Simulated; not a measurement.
# H2S2Si: interaction energy of a dimer with the counterpoise correction, by script

How strongly do two molecules of H2S2Si bind, and how much of that is basis error? Wanted for H2S2Si: the interaction energy of a dimer with the counterpoise correction. SMILES: [SiH2]1SS1.

Program: an electronic-structure code through its Python package. Level of theory: PBE0+D4/def2-SVPD. These are calculated values, not measurements.

**1. The structure**

Bond lengths: Si1–S2 2.069 Å, Si1–S3 2.066 Å, S2–S3 2.066 Å, Si1–H4 1.475 Å, Si1–H5 1.519 Å. Angles: Si1–S2–S3 60.0°, S2–Si1–S3 60.0°, S2–Si1–H4 114.2°, S2–Si1–H5 115.2°, S3–Si1–H4 115.9°, S3–Si1–H5 114.9°, H4–Si1–H5 121.5°, Si1–S3–S2 60.1°.

No structure file is read: the coordinates are typed or built in the script.

**2. The code**

Input file h2s2si_dimer.py:

```python
from dataclasses import dataclass

import dft as az


@dataclass
class Settings:
    basis: str = 'def2-SVPD'
    functional: str = 'pbe0'
    vdw: str = 'd4'


settings = Settings()

FIRST = [
    ('Si', (-0.2749, 0.2361, -0.2199)),
    ('S', (1.6638, -0.3041, 0.2608)),
    ('S', (0.0693, -1.2894, 1.1307)),
    ('H', (-0.702, -0.1811, -1.5682)),
    ('H', (-0.7563, 1.5383, 0.3966)),
]
SECOND = [
    ('Si', (-1.2937, -2.8359, -1.767)),
    ('S', (-2.7486, -3.6122, -3.0168)),
    ('S', (-3.2872, -2.4182, -1.4186)),
    ('H', (-0.5018, -1.7454, -2.3653)),
    ('H', (-0.6714, -3.83, -0.8015)),
]

def energy(atoms, ghosts=()):
    molecule = az.Crystal.molecule()
    for symbol, xyz in atoms:
        molecule = molecule.atom(symbol, xyz)
    calc = (
        molecule.calculation()
        .basis(gaussian=settings.basis)
        .functional(settings.functional, dispersion=settings.vdw)
    )
    deck = calc.input()
    if ghosts:
        deck = deck.set(az.key.basis.gaussian.ghost_atoms, [{'symbol': s, 'position_ang': list(xyz)} for s, xyz in ghosts])
    return az.Session.from_dict(deck).plan().execute().report['free_energy_ev']


def main() -> None:
    both = energy(FIRST + SECOND)
    alone = energy(FIRST) + energy(SECOND)
    ghosted = energy(FIRST, SECOND) + energy(SECOND, FIRST)
    print(f'dimer {both:.6f} eV')
    print(f'interaction, uncorrected   {23.060548 * (both - alone):8.3f} kcal/mol')
    print(f'interaction, counterpoise  {23.060548 * (both - ghosted):8.3f} kcal/mol')
    print(f'basis-set superposition    {23.060548 * (alone - ghosted):8.3f} kcal/mol')


if __name__ == '__main__':
    main()
```

**3. The calls as engine input**

The engine receives this input (first run):

```yaml
crystal:
  periodic: [false, false, false]
  atoms:
    - { symbol: Si, position_ang: [-0.2749, 0.2361, -0.2199] }
    - { symbol: S, position_ang: [1.6638, -0.3041, 0.2608] }
    - { symbol: S, position_ang: [0.0693, -1.2894, 1.1307] }
    - { symbol: H, position_ang: [-0.702, -0.1811, -1.5682] }
    - { symbol: H, position_ang: [-0.7563, 1.5383, 0.3966] }
    - { symbol: Si, position_ang: [-1.2937, -2.8359, -1.767] }
    - { symbol: S, position_ang: [-2.7486, -3.6122, -3.0168] }
    - { symbol: S, position_ang: [-3.2872, -2.4182, -1.4186] }
    - { symbol: H, position_ang: [-0.5018, -1.7454, -2.3653] }
    - { symbol: H, position_ang: [-0.6714, -3.83, -0.8015] }
basis:
  gaussian:
    orbitals: def2-SVPD
hamiltonian:
  xc: pbe0
  dispersion: d4
```

**4. The run**

Command:

```
> python h2s2si_dimer.py
```

Output:

```text
dimer -59123.146725 eV
interaction, uncorrected     -2.360 kcal/mol
interaction, counterpoise    -0.473 kcal/mol
basis-set superposition       1.887 kcal/mol
```

Wall time 35 s (1 thread of Arm Neoverse V1, shared host); peak memory 0.67 GiB.

**5. Inputs of later runs**

The engine's inputs for some of the other runs:

Run 2, against run 1:

```diff
@@ -9,5 +8,0 @@
-    - { symbol: Si, position_ang: [-1.2937, -2.8359, -1.767] }
-    - { symbol: S, position_ang: [-2.7486, -3.6122, -3.0168] }
-    - { symbol: S, position_ang: [-3.2872, -2.4182, -1.4186] }
-    - { symbol: H, position_ang: [-0.5018, -1.7454, -2.3653] }
-    - { symbol: H, position_ang: [-0.6714, -3.83, -0.8015] }
```

Run 3, against run 1:

```diff
@@ -4,5 +3,0 @@
-    - { symbol: Si, position_ang: [-0.2749, 0.2361, -0.2199] }
-    - { symbol: S, position_ang: [1.6638, -0.3041, 0.2608] }
-    - { symbol: S, position_ang: [0.0693, -1.2894, 1.1307] }
-    - { symbol: H, position_ang: [-0.702, -0.1811, -1.5682] }
-    - { symbol: H, position_ang: [-0.7563, 1.5383, 0.3966] }
```

Run 5, against run 1:

```diff
@@ -4,5 +3,0 @@
-    - { symbol: Si, position_ang: [-0.2749, 0.2361, -0.2199] }
-    - { symbol: S, position_ang: [1.6638, -0.3041, 0.2608] }
-    - { symbol: S, position_ang: [0.0693, -1.2894, 1.1307] }
-    - { symbol: H, position_ang: [-0.702, -0.1811, -1.5682] }
-    - { symbol: H, position_ang: [-0.7563, 1.5383, 0.3966] }
@@ -16,0 +12,6 @@
+    ghost_atoms:
+      - { symbol: Si, position_ang: [-0.2749, 0.2361, -0.2199] }
+      - { symbol: S, position_ang: [1.6638, -0.3041, 0.2608] }
+      - { symbol: S, position_ang: [0.0693, -1.2894, 1.1307] }
+      - { symbol: H, position_ang: [-0.702, -0.1811, -1.5682] }
+      - { symbol: H, position_ang: [-0.7563, 1.5383, 0.3966] }
```

**6. The runs side by side**

The 5 runs, in the order started:

```csv
run,system,ghost atoms,energy (eV),SCF cycles,CPU time (s)
1,H4S4Si2,not set,-59123.1467,15,14
2,H2S2Si,not set,-29561.5222,14,2.2
3,H2S2Si,not set,-29561.5222,14,2.1
4,H2S2Si,a list of 5,-29561.5623,14,8.1
5,H2S2Si,a list of 5,-29561.5639,14,8
```

Totals carry meaning only in balanced differences at one level of theory.

**7. Outcome**

| quantity | value |
| --- | --- |
| interaction energy, uncorrected | -2.360 kcal/mol |
| interaction energy, counterpoise | -0.473 kcal/mol |
| runs compared | 5 |

The counterpoise correction takes away 80 % of the apparent binding. Uncorrected it is -2.360 kcal/mol, with the counterpoise correction -0.473 kcal/mol; the difference, 1.89 kcal/mol, is the superposition error. The dimer is a generated trial pose of unrelaxed monomers, not a minimum, so the figure is no binding energy, and the basis set is small.
